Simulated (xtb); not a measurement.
**C3H9BSi (SMILES B[SiH]1CCC1): a first try and a second**

Aim: the energy of C3H9BSi at GFN2-xTB.

The calculation is run with xtb 6.7.1 later snapshot.

**1. Starting point**

C3H9BSi: 14 atoms, total charge 0, spin state singlet. As SMILES, `B[SiH]1CCC1`. The coordinates come from a GFN2-xTB relaxation. This is one conformer, not always the lowest.

Bond lengths: B1–Si2 1.944 Å, Si2–C3 1.931 Å, C3–C4 1.539 Å, Si2–C5 1.932 Å, C4–C5 1.539 Å, B1–H6 1.169 Å, B1–H7 1.169 Å, Si2–H8 1.481 Å, C3–H9 1.087 Å, C3–H10 1.088 Å, C4–H11 1.090 Å, C4–H12 1.090 Å, C5–H13 1.088 Å, C5–H14 1.087 Å. Some angles: B1–Si2–C3 118.3°, B1–Si2–C5 118.1°, C3–Si2–C5 75.5°, Si2–C3–C4 92.0°, C3–C4–C5 100.4°, Si2–C5–C4 92.0°, B1–Si2–H8 119.1°, C3–Si2–H8 108.9°, C5–Si2–H8 108.9°, Si2–B1–H6 122.1°.

**2. Try one**

File xtb.inp:

```
$chrg 0
$spin 0
$end
```

File coord:

```
$coord
     -3.478759028301      3.027341251650      0.644075355056  b
     -0.171360364981      1.866274623419     -0.455820838521  si
      1.773413481655     -0.227995456936      1.814269360469  c
      1.486742028549     -2.546330363888      0.082656620691  c
      0.043973926920     -1.361887823495     -2.146502110440  c
     -4.907259697689      1.695424484492      1.678209079496  h
     -4.132131835890      5.109044653277      0.294457124739  h
      1.551238381183      3.671700065625     -1.723940451712  h
      3.733229548243      0.340094010649      2.051581167200  h
      0.989592879683     -0.522868321423      3.691598881718  h
      3.301521615072     -3.336878390864     -0.483543120769  h
      0.404571466021     -4.047736667165      0.984868564371  h
     -1.736148082477     -2.308300461230     -2.548881494156  h
      1.141394579274     -1.357881604111     -3.883028138142  h
$end
```

The run is started by

```
$ xtb coord --sp --iterations 3 -I xtb.inp --gfn 2 > out.txt
```

What it wrote:

```text
* xtb version 6.7.1
   ID    Z sym.   atoms
    1    5 b      1
    2   14 si     2
    3    6 c      3-5
    4    1 h      6-14

           -------------------------------------------------
          |                Calculation Setup                |
           -------------------------------------------------

          program call               : xtb coord --sp --iterations 3 -I xtb.inp --gfn 2
          coordinate file            : coord
          omp threads                :                     1

           -------------------------------------------------
          |                 G F N 2 - x T B                 |
           -------------------------------------------------

[... 2 lines left out ...]
        zeta-weighting                 0.500000
[... 34 lines left out ...]
          :  -> SCF convergence          0.1000000E-05 Eh   :
          :  -> wf. convergence          0.1000000E-03 e    :
[... 10 lines left out ...]
   *** convergence criteria cannot be satisfied within 3 iterations ***
[... 16 lines left out ...]
 SCC (total)                   0 d,  0 h,  0 min,  0.006 sec
 SCC setup                      ...        0 min,  0.000 sec (  1.997%)
 Dispersion                     ...        0 min,  0.000 sec (  1.213%)
 classical contributions        ...        0 min,  0.000 sec (  0.256%)
 integral evaluation            ...        0 min,  0.001 sec ( 20.707%)
 iterations                     ...        0 min,  0.001 sec ( 25.434%)
 molecular gradient             ...        0 min,  0.003 sec ( 47.854%)
 printout                       ...        0 min,  0.000 sec (  2.123%)

########################################################################
[ERROR] Program stopped due to fatal error
-3- Single point calculation terminated
-2- xtb_calculator_singlepoint: Electronic structure method terminated
-1- scf: Self consistent charge iterator did not converge
########################################################################
```

Standard error:

```text
ERROR STOP
Error termination. Backtrace:
abnormal termination of xtb
```

It took 0.038 s on 1 thread of Arm Neoverse N1, shared host.

**3. Diagnosis**

The run stopped without converging.

The telling line is `1- scf: Self consistent charge iterator did not converge`. In place of `xtb coord --sp --iterations 3 -I xtb.inp --gfn 2 > out.txt` the sound input has `xtb mol.coord --gfn2 -I xtb.inp --parallel 1 | tee xtb.out`. These settings are changed for another try.

**4. The mended input**

File .CHRG:

```
0
```

File .UHF:

```
0
```

File xtb.inp:

```
$scc
   maxiterations=12
$end
```

File mol.coord:

```
$coord
     -3.478759028301      3.027341251650      0.644075355056  b
     -0.171360364981      1.866274623419     -0.455820838521  si
      1.773413481655     -0.227995456936      1.814269360469  c
      1.486742028549     -2.546330363888      0.082656620691  c
      0.043973926920     -1.361887823495     -2.146502110440  c
     -4.907259697689      1.695424484492      1.678209079496  h
     -4.132131835890      5.109044653277      0.294457124739  h
      1.551238381183      3.671700065625     -1.723940451712  h
      3.733229548243      0.340094010649      2.051581167200  h
      0.989592879683     -0.522868321423      3.691598881718  h
      3.301521615072     -3.336878390864     -0.483543120769  h
      0.404571466021     -4.047736667165      0.984868564371  h
     -1.736148082477     -2.308300461230     -2.548881494156  h
      1.141394579274     -1.357881604111     -3.883028138142  h
$end
```

The run is started by

```
$ xtb mol.coord --gfn2 -I xtb.inp --parallel 1 | tee xtb.out
```

What it wrote, shortened:

```text
* xtb version 6.7.1
[...]
          :  # basis functions                  35          :
[...]
          :  # electrons                        28          :
[...]
          :  Hamiltonian                  GFN2-xTB          :
[...]
          :  net charge                          0          :
          :  unpaired electrons                  0          :
[...]
   *** convergence criteria satisfied after 12 iterations ***
[...]
         ::                     SUMMARY                     ::
         :::::::::::::::::::::::::::::::::::::::::::::::::::::
         :: total energy             -13.912322103854 Eh    ::
         :: gradient norm              0.000302742765 Eh/a0 ::
         :: HOMO-LUMO gap              2.042644677028 eV    ::
         ::.................................................::
         :: SCC energy               -14.100443264378 Eh    ::
         :: -> isotropic ES            0.031077239710 Eh    ::
         :: -> anisotropic ES          0.004802463998 Eh    ::
         :: -> anisotropic XC          0.003437211905 Eh    ::
         :: -> dispersion             -0.008172211545 Eh    ::
         :: repulsion energy           0.188121160524 Eh    ::
         :: add. restraining           0.000000000000 Eh    ::
         :: total charge              -0.000000000000 e     ::
         :::::::::::::::::::::::::::::::::::::::::::::::::::::
[...]
        14        2.0000           -0.3656801              -9.9507 (HOMO)
        15                         -0.2906143              -7.9080 (LUMO)
[...]
molecular dipole:
                 x           y           z       tot (Debye)
 q only:       -0.282       0.570      -0.039
   full:       -0.363       0.208       0.097       1.091
molecular quadrupole (traceless):
[...]
          | TOTAL ENERGY              -13.912322103854 Eh   |
          | GRADIENT NORM               0.000302742765 Eh/α |
          | HOMO-LUMO GAP               2.042644677028 eV   |
           -------------------------------------------------
[...]
```

Standard error:

```text
normal termination of xtb
```

Wall time 0.034 s (1 thread of Arm Neoverse N1, shared host).

**5. Summary of results**

At GFN2-xTB:

| quantity | value |
| --- | --- |
| total energy | -13.91232 Eh |
| dipole moment | 1.09 D |
| HOMO energy | -9.95 eV |
| LUMO energy | -7.91 eV |
| HOMO–LUMO gap | 2.04 eV |
| dispersion energy | -21.46 kJ/mol |
| mean polarisability (D4 model) | 73.4 bohr³ |
